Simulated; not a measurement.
# K6Lu3Br: a trial structure relaxed, part 2 of 2

The task: take a trial cell of K6Lu3Br to zero force and stress.

DFT PBE, scalar-relativistic, plane waves, PAW.

## 4. Relaxation on the finer mesh

The end of the coarse run is made exact in the group found at a tolerance of 0.06 Å and reduced to its primitive cell.

Input file input.yaml:

```yaml
crystal:
  lattice:
    - [0.0, 6.6610807376, 6.6610807376]
    - [6.6610807376, 0.0, 6.6610807376]
    - [6.6610807376, 6.6610807376, 0.0]
  atoms:
    - { symbol: K, position: [0.766310561, 0.233689439, 0.233689439] }
    - { symbol: K, position: [0.233689439, 0.766310561, 0.233689439] }
    - { symbol: K, position: [0.233689439, 0.766310561, 0.766310561] }
    - { symbol: K, position: [0.766310561, 0.233689439, 0.766310561] }
    - { symbol: K, position: [0.233689439, 0.233689439, 0.766310561] }
    - { symbol: K, position: [0.766310561, 0.766310561, 0.233689439] }
    - { symbol: Lu, position: [0.5, 0.5, 0.5] }
    - { symbol: Lu, position: [0.25, 0.25, 0.25] }
    - { symbol: Lu, position: [0.75, 0.75, 0.75] }
    - { symbol: Br, position: [0.0, 0.0, 0.0] }
basis:
  ecutwfc: 420
kpoints:
  mp_grid: { grid: [6, 6, 6] }
hamiltonian:
  xc: pbe
scf:
  occupations: { method: gaussian, width: 0.1 }
output:
  forces: true
  stress: true
  eigenvalues: true
relax:
  adjacent_minimum: "off"
  f_tol: 0.01
  max_steps: 80
  cell: { stress_tol: 0.05 }
```

Launch:

```sh
$ dft run input.yaml --threads 1 --pin off --max-ram 2560MiB --backend cpu --events-out ev --progress --plain --runs-dir out
```

Log, shortened:

```text
Warning: RAYON_NUM_THREADS=1 ignored (pool sized by the plan → 1); use --threads N
[...]
Pseudopotentials: kind: paw
Pseudopotential: K, paw, valence charge 9, recommended cutoff 420 eV (normal), K.paw
Pseudopotential: Lu, paw, valence charge 25, recommended cutoff 420 eV (normal), Lu.paw
Pseudopotential: Br, paw, valence charge 7, recommended cutoff 420 eV (normal), Br.paw
Functional definition: PBE
[...]
Crystal: 10 atoms, lattice volume = 591.104 Å³
Basis set: ecut = 420 eV, 11575 PW (Γ), exchange–correlation on 128×128×128 points (8 copies of the dense FFT grid, shifted against one another)
Bands: 82, of which v1, the nominal top of the filled ones, is band 68 counted from 1 (67 counted from 0)
Symmetry: 48 space group operations
Space group: Fm-3m (ITA 225), of the structure as read, at distance tolerance 8.4e-5 Å
k-points: 16 of 216
[...]
  F+E_penalty+E_count = -56201.39099788 eV   max|allowed force component| = 9.165e-4 eV/Å   (the final SCF, on the basis selected at the relaxed cell)
  cell:  # Å, volume = 591.1043 Å³
    - [0.0, 6.6610807376, 6.6610807376]
    - [6.6610807376, 0.0, 6.6610807376]
    - [6.6610807376, 6.6610807376, 0.0]
  atoms:
    - { symbol: K, position: [0.766310561, 0.23368943900000005, 0.23368943900000005] }
    - { symbol: K, position: [0.23368943900000005, 0.766310561, 0.23368943900000005] }
    - { symbol: K, position: [0.23368943899999994, 0.7663105610000001, 0.7663105610000001] }
    - { symbol: K, position: [0.7663105610000001, 0.23368943899999994, 0.7663105610000001] }
    - { symbol: K, position: [0.23368943900000003, 0.23368943900000003, 0.766310561] }
    - { symbol: K, position: [0.7663105610000001, 0.7663105610000001, 0.23368943899999994] }
    - { symbol: Lu, position: [0.5, 0.5, 0.5] }
    - { symbol: Lu, position: [0.25, 0.25, 0.25] }
    - { symbol: Lu, position: [0.7500000000000001, 0.7500000000000001, 0.7500000000000001] }
    - { symbol: Br, position: [0.0, 0.0, 0.0] }
```

It took 4.2 min on 1 thread of Arm Neoverse N1, shared host; peak memory 1.1 GiB.

The steps of the relaxation:

| step | energy from step 1 (eV/cell) | largest force component (eV/Å) | pressure (GPa) | volume (Å³) |
| --- | --- | --- | --- | --- |
| 1 | 0.0000 | 0.0009 | 0.01 | 591.10 |
| 2 | 0.0000 | 0.0009 | 0.01 | 591.10 |

Step 1 is the start. Step 2 repeats the geometry before it on a plane-wave basis chosen anew for that cell, so its energy need not be comparable with the rows above.

Lengths and angles in the start's conventional setting:

|  | before | after | change |
| --- | --- | --- | --- |
| a (Å) | 13.322 | 13.322 | 0.0 % |
| b (Å) | 13.322 | 13.322 | 0.0 % |
| c (Å) | 13.322 | 13.322 | 0.0 % |
| volume (Å³/atom) | 59.11 | 59.11 | 0.0 % |
| shortest distance (Å) | 3.113 | 3.113 | 0.0 % |
| space group (0.01 Å) | Fm-3m | Fm-3m | same |

The run keeps the 48 symmetry operations of the start, so it could not have lowered the symmetry.

## 5. Changing settings: dr2_threshold 1.0e-08, preconditioner local_kerker

input.yaml, as its differences from that of step 4:

```diff
@@ -24,10 +24,7 @@
   occupations: { method: gaussian, width: 0.1 }
+  convergence: { dr2_threshold: 1.0e-08 }
+  mixing: { preconditioner: local_kerker }
 output:
   forces: true
+  eigenvalues: true
   stress: true
-  eigenvalues: true
-relax:
-  adjacent_minimum: "off"
-  f_tol: 0.01
-  max_steps: 80
-  cell: { stress_tol: 0.05 }
```

Launch:

```sh
$ dft run input.yaml --threads 1 --pin off --max-ram 2560MiB --backend cpu --events-out ev --progress --plain --runs-dir out
```

Log, shortened:

```text
Warning: output.stress: scf.convergence.dr2_threshold = 1e-8 eV is looser than the 1e-9 eV advised for a printed stress (1e-10 eV for each atom of the cell: 10). What an SCF threshold leaves in a stress goes as its square root, and in the free energy as the threshold itself, and one [...]
Warning: RAYON_NUM_THREADS=1 ignored (pool sized by the plan → 1); use --threads N
[...]
Pseudopotentials: kind: paw
Pseudopotential: K, paw, valence charge 9, recommended cutoff 420 eV (normal), K.paw
Pseudopotential: Lu, paw, valence charge 25, recommended cutoff 420 eV (normal), Lu.paw
Pseudopotential: Br, paw, valence charge 7, recommended cutoff 420 eV (normal), Br.paw
Functional definition: PBE
[...]
Crystal: 10 atoms, lattice volume = 591.104 Å³
Basis set: ecut = 420 eV, 11575 PW (Γ), exchange–correlation on 128×128×128 points (8 copies of the dense FFT grid, shifted against one another)
Bands: 82, of which v1, the nominal top of the filled ones, is band 68 counted from 1 (67 counted from 0)
Symmetry: 48 space group operations
[...]
SCF iter  10: F=-56201.390998 eV  HF=-56201.390998 eV  |F-HF|=1.86e-9  |Δ(HF+E_count)|=   1.11e-8  Δρ=1.03e-6  dr2=8.35e-9  ethr=7.35e-12  ⟨swp⟩=8.4  Hψ=6353  notcnv=0
[...]
SCF converged after 10 iterations
Free energy (F): -56201.390998 eV
[...]
E sigma→0 (E₀):  -56201.339418 eV
Entropy (-TS):   -0.103161 eV (-10.316 meV/atom)
Fermi energy:    3.437515 eV
[...]
--- Forces (eV/Å), atoms counted from 1 ---
  atom   1  K     -0.00092075    -0.00000000     0.00000000
  atom   2  K      0.00000000    -0.00092075     0.00000000
  atom   3  K      0.00092075    -0.00000000    -0.00000000
  atom   4  K      0.00000000     0.00092075    -0.00000000
  atom   5  K      0.00000000     0.00000000    -0.00092075
  atom   6  K      0.00000000    -0.00000000     0.00092075
  atom   7  Lu     0.00000000    -0.00000000     0.00000000
  atom   8  Lu    -0.00000000    -0.00000000    -0.00000000
[...]
--- Stress (GPa, compression-positive) ---
        0.008018      -0.000000      -0.000000
        0.000000       0.008018       0.000000
       -0.000000      -0.000000       0.008018
  P = ⅓ Tr σ = 0.0080 GPa (0.080 kbar)
--- Band table (eV; the first three rows and the last of 16) ---
[...]
```

Run time: 1.7 min. Hardware: 1 thread of Arm Neoverse N1, shared host; peak memory 1 GiB.

```tsv
run	ending	energy change	pressure (GPa)	gap (eV)	force (eV/Å)	cycles	time
step 4	converged	0	0.0	0.00	0.00	-	4.2 min
variant	converged	0.0 meV/atom	0.0	0.00	0.00	10	1.7 min
```

The changed convergence setting and mixing doesn't alter the result here (within 0.5 meV/atom).

## 6. Summary of results

This closing draws on all 2 parts. Changes of volume or cell count from the first structure of part 1.

```
                              quantity                                                                         value
symmetry at the end (tolerance 0.05 Å)                                                   space group Fm-3m (No. 225)
                     conventional cell  a = 13.322 Å, b = 13.322 Å, c = 13.322 Å, α = 90.00°, β = 90.00°, γ = 90.00°
                                volume                                                                 59.11 Å³/atom
              energy over the elements                                                                 +0.58 eV/atom
                       gap on the mesh                                                                  none (metal)
```

The space group Fm-3m (No. 225) is kept, and the volume per atom grows by 92.4 % from the first guess. The formation energy is positive, so the separate elements lie lower. No finished test with a distortion of lower symmetry is shown, so the end may be a saddle point. Spin-orbit coupling is left out for Lu.
